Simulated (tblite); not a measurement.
# GFN2-xTB run of CH6OSSi (SMILES CS[SiH2]O)

Aim: the vertical ionisation energy of CH6OSSi at GFN2-xTB, from 2 runs. Input form: a Python script.

The calculation is run with tblite 0.8.0.

32 further runs of the same task are left out: 32 set aside as unsound or not needed.

## Step 1: The molecule

The species is CH6OSSi (10 atoms), meant as a singlet with charge 0. As SMILES, `CS[SiH2]O`. The shape is that of a GFN2-xTB optimisation. This is one conformer, not always the lowest.

Bond lengths: C1–S2 1.822 Å, S2–Si3 2.152 Å, Si3–O4 1.621 Å, C1–H5 1.086 Å, C1–H6 1.086 Å, C1–H7 1.085 Å, Si3–H8 1.450 Å, Si3–H9 1.450 Å, O4–H10 0.954 Å. Some angles: C1–S2–Si3 99.7°, S2–Si3–O4 110.6°, S2–C1–H5 109.9°, S2–C1–H6 109.4°, S2–C1–H7 107.0°, S2–Si3–H8 103.3°, S2–Si3–H9 110.0°, O4–Si3–H8 113.8°, O4–Si3–H9 101.3°, Si3–O4–H10 123.1°.

## Step 2: Energy and forces at GFN2-xTB

File run.py:

```python
import json
import numpy as np
from tblite.interface import Calculator
from tblite.interface import symbols_to_numbers

geometry = """
C     -1.320350     0.246190    -1.027660
S     -0.841050    -1.172700     0.010180
Si     0.733590    -0.263310     1.160880
O      1.907370     0.285380     0.186570
H     -0.444640     0.656590    -1.520700
H     -1.794580     1.001430    -0.408310
H     -2.024130    -0.123890    -1.765530
H      1.158580    -1.330100     2.046520
H      0.261010     0.969380     1.759640
H      2.364200    -0.268970    -0.441580
"""
lines = [l.split() for l in geometry.strip().splitlines()]
symbols = [l[0] for l in lines]
numbers = np.array(symbols_to_numbers(symbols))
positions = np.array([l[1:4] for l in lines], float) / 0.529177210903

tb = Calculator("GFN2-xTB", numbers, positions, charge=0, uhf=0)
tb.set("accuracy", 0.1)
tb.add("spin-polarization", 1.0)
result = tb.singlepoint()

print(f"E(total): {result.get('energy'):.8f} Eh")
eps = np.atleast_2d(result.get("orbital-energies")) * 27.211386
occ = np.atleast_2d(result.get("orbital-occupations"))
filled = occ.sum(axis=0) if eps.shape[0] == 1 else occ[0]
homo = np.nonzero(filled > 0.5)[0].max()
print("  MO   occupation   energy/eV")
for i in range(max(0, homo - 4), min(eps.shape[1], homo + 5)):
    print(f"{i + 1:4d} {filled[i]:10.4f} {eps[0, i]:12.4f}")
mu = result.get("dipole") * 2.541746
print(f"dipole: {np.linalg.norm(mu):.4f} D, components " + " ".join(f"{c:.4f}" for c in mu))
q = result.get("charges")
g = result.get("gradient")
print("atom     charge      dE/dx        dE/dy        dE/dz   (Eh/bohr)")
for i, s in enumerate(symbols):
    print(f"{s:<2}{i + 1:<3} {q[i]:9.4f} {g[i, 0]:12.7f} {g[i, 1]:12.7f} {g[i, 2]:12.7f}")
print(f"gradient norm {np.linalg.norm(g):.6f} Eh/bohr")
out = {k: np.asarray(result.get(k)).tolist() for k in ("energy", "gradient", "charges", "dipole", "orbital-energies", "orbital-occupations")}
out.update(symbols=symbols, positions=(positions * 0.529177210903).tolist())
json.dump(out, open("results.json", "w"))
```

Started as:

```sh
$ python run.py
```

The log of the run:

```text
------------------------------------------------------------
  cycle        total energy    energy error   density error
------------------------------------------------------------
      1     -14.08348263881  -1.4203179E+01   2.4147418E-01
      2     -14.29306880357  -2.0958616E-01   7.7496903E-02
      3     -14.30290865844  -9.8398549E-03   6.2944084E-02
      4     -14.30860403581  -5.6953774E-03   1.9490481E-02
      5     -14.30828213946   3.2189636E-04   1.7932615E-02
      6     -14.30997147188  -1.6893324E-03   3.2784476E-03
      7     -14.31000412598  -3.2654096E-05   2.0121877E-03
      8     -14.31001748975  -1.3363769E-05   1.1054361E-03
      9     -14.31002078698  -3.2972352E-06   3.3371244E-04
     10     -14.31002046564   3.2134226E-07   2.1061473E-04
     11     -14.31002086662  -4.0098193E-07   6.8933605E-05
     12     -14.31002088659  -1.9967985E-08   1.9387127E-05
     13     -14.31002088826  -1.6695747E-09   4.0772581E-06
     14     -14.31002088831  -5.5754512E-11   1.6226717E-06
------------------------------------------------------------

 total:                                   0.020 sec
E(total): -14.31002089 Eh
  MO   occupation   energy/eV
   9     1.0000     -13.2877
  10     1.0000     -12.6498
  11     1.0000     -11.8929
  12     1.0000     -10.8262
  13     1.0000      -9.7788
  14     0.0000      -5.2504
  15     0.0000      -5.0094
  16     0.0000      -4.6823
  17     0.0000      -3.3941
dipole: 2.2680 D, components 1.7368 1.3828 -0.4637
atom     charge      dE/dx        dE/dy        dE/dz   (Eh/bohr)
C 1     -0.0408    0.0000044   -0.0000244   -0.0000124
S 2     -0.3662    0.0001700   -0.0000209    0.0000891
Si3      0.5424   -0.0000839   -0.0000901    0.0000525
O 4     -0.4594    0.0001204   -0.0003189   -0.0002993
H 5      0.0418   -0.0000622    0.0000706   -0.0000428
H 6      0.0420   -0.0000306    0.0000170    0.0000448
H 7      0.0568   -0.0000350    0.0000398   -0.0000636
H 8     -0.0729   -0.0000345    0.0000750   -0.0000238
H 9     -0.0575    0.0000204    0.0000192   -0.0000163
H 10     0.3138   -0.0000690    0.0002327    0.0002718
gradient norm 0.000651 Eh/bohr
```

It took 0.35 s on 1 thread of Intel Xeon at 2.50GHz (Skylake/Cascade Lake), shared host.

## Step 3: The doublet cation, same level

File calc.py:

```python
"""GFN2-xTB energy and gradient"""
import json
import numpy as np
from tblite.interface import Calculator

symbols = ["C", "S", "Si", "O", "H", "H", "H", "H", "H", "H"]
numbers = np.array([6, 16, 14, 8, 1, 1, 1, 1, 1, 1])
positions = np.array([  # bohr
    [-2.495100, 0.465232, -1.941996],
    [-1.589354, -2.216082, 0.019237],
    [1.386284, -0.497584, 2.193745],
    [3.604407, 0.539290, 0.352566],
    [-0.840248, 1.240775, -2.873707],
    [-3.391265, 1.892428, -0.771594],
    [-3.825051, -0.234118, -3.336368],
    [2.189399, -2.513525, 3.867362],
    [0.493237, 1.831863, 3.325238],
    [4.467691, -0.508280, -0.834465],
])

calculator = Calculator("GFN2-xTB", numbers, positions, charge=1, uhf=1)
calculator.set("accuracy", 0.1)
calculator.add("spin-polarization", 1.0)
res = calculator.singlepoint()

print(f"Total energy: {res.get('energy') * 627.5095:.8f} kcal/mol")
eps = np.atleast_2d(res.get("orbital-energies")) * 27.211386
occ = np.atleast_2d(res.get("orbital-occupations"))
filled = occ.sum(axis=0) if eps.shape[0] == 1 else occ[0]
homo = np.nonzero(filled > 0.5)[0].max()
print("  MO   occupation   energy/eV")
for i in range(max(0, homo - 4), min(eps.shape[1], homo + 5)):
    print(f"{i + 1:4d} {filled[i]:10.4f} {eps[0, i]:12.4f}")
mu = res.get("dipole") * 2.541746
print(f"Dipole moment: {np.linalg.norm(mu):.4f} D, components " + " ".join(f"{c:.4f}" for c in mu))
q = res.get("charges")
g = res.get("gradient")
print("atom     charge      dE/dx        dE/dy        dE/dz   (Eh/bohr)")
for i, s in enumerate(symbols):
    print(f"{s:<2}{i + 1:<3} {q[i]:9.4f} {g[i, 0]:12.7f} {g[i, 1]:12.7f} {g[i, 2]:12.7f}")
print(f"gradient norm {np.linalg.norm(g):.6f} Eh/bohr")
out = {k: np.asarray(res.get(k)).tolist() for k in ("energy", "gradient", "charges", "dipole", "orbital-energies", "orbital-occupations")}
out.update(symbols=symbols, positions=(positions * 0.529177210903).tolist())
json.dump(out, open("results.json", "w"))
```

Started as:

```sh
$ python calc.py
```

The log of the run:

```text
------------------------------------------------------------
  cycle        total energy    energy error   density error
------------------------------------------------------------
      1     -13.62235010337  -1.3742046E+01   2.6582700E-01
      2     -13.80703096075  -1.8468086E-01   1.3013281E-01
      3     -13.81050278628  -3.4718255E-03   9.0102349E-02
      4     -13.82679093203  -1.6288146E-02   6.6672547E-02
      5     -13.82926451622  -2.4735842E-03   2.9609892E-02
      6     -13.82962935779  -3.6484157E-04   1.3664593E-02
      7     -13.82978576149  -1.5640370E-04   8.3983609E-03
      8     -13.82985502819  -6.9266703E-05   3.2738012E-03
      9     -13.82987676138  -2.1733184E-05   1.2586757E-03
     10     -13.82987732878  -5.6740793E-07   6.4391764E-04
     11     -13.82987845515  -1.1263619E-06   2.2907031E-04
     12     -13.82987818185   2.7329508E-07   2.6997955E-04
     13     -13.82987853499  -3.5313501E-07   3.3066488E-05
     14     -13.82987853490   8.2970075E-11   1.3870301E-05
     15     -13.82987853550  -5.9677241E-10   5.4957113E-06
     16     -13.82987853558  -8.2117424E-11   2.0690581E-06
     17     -13.82987853559  -1.1283419E-11   4.8843306E-07
------------------------------------------------------------

 total:                                   0.020 sec
Total energy: -8678.38016493 kcal/mol
  MO   occupation   energy/eV
   9     1.0000     -18.5018
  10     1.0000     -18.3854
  11     1.0000     -17.0025
  12     1.0000     -16.8649
  13     1.0000     -16.7463
  14     0.0000     -11.2308
  15     0.0000     -10.4695
  16     0.0000     -10.1181
  17     0.0000      -8.9874
Dipole moment: 2.2182 D, components -0.7699 -2.0800 0.0338
atom     charge      dE/dx        dE/dy        dE/dz   (Eh/bohr)
C 1     -0.1246   -0.0022152    0.0153651   -0.0028350
S 2      0.1878    0.0248322   -0.0024934    0.0210977
Si3      0.5426   -0.0421355   -0.0202394   -0.0189801
O 4     -0.3985    0.0194066    0.0095329   -0.0051782
H 5      0.1302   -0.0014059   -0.0023669   -0.0012347
H 6      0.1398   -0.0004307   -0.0010289   -0.0012814
H 7      0.1281    0.0019128   -0.0007375    0.0010591
H 8      0.0088    0.0024072    0.0024180    0.0015614
H 9      0.0288    0.0050189    0.0010688    0.0024773
H 10     0.3569   -0.0073904   -0.0015187    0.0033139
gradient norm 0.066995 Eh/bohr
```

Wall time 0.35 s (1 thread of Intel Xeon at 2.50GHz (Skylake/Cascade Lake), shared host).

## Step 4: Summary of results

Level: GFN2-xTB.

```
                                             quantity         value
                        singlet CH6OSSi: total energy  -14.31002 Eh
                       singlet CH6OSSi: dipole moment        2.27 D
                         singlet CH6OSSi: HOMO energy      -9.78 eV
                         singlet CH6OSSi: LUMO energy      -5.25 eV
                       singlet CH6OSSi: HOMO–LUMO gap       4.53 eV
            singlet CH6OSSi: largest force on an atom    0.023 eV/Å
                         doublet cation: total energy  -13.82988 Eh
doublet cation: HOMO energy (as the program lists it)     -16.75 eV
doublet cation: LUMO energy (as the program lists it)     -11.23 eV
             doublet cation: largest force on an atom    2.594 eV/Å
   vertical ionisation energy (to the doublet cation)     13.065 eV
```

Removing an electron at fixed nuclei costs 13.07 eV (1261 kJ/mol). xTB total energies overstate such differences by several eV unless an empirical shift is taken off; none is applied here. Mulliken charges (singlet CH6OSSi) run from -0.46 on O4 to +0.54 on Si3.
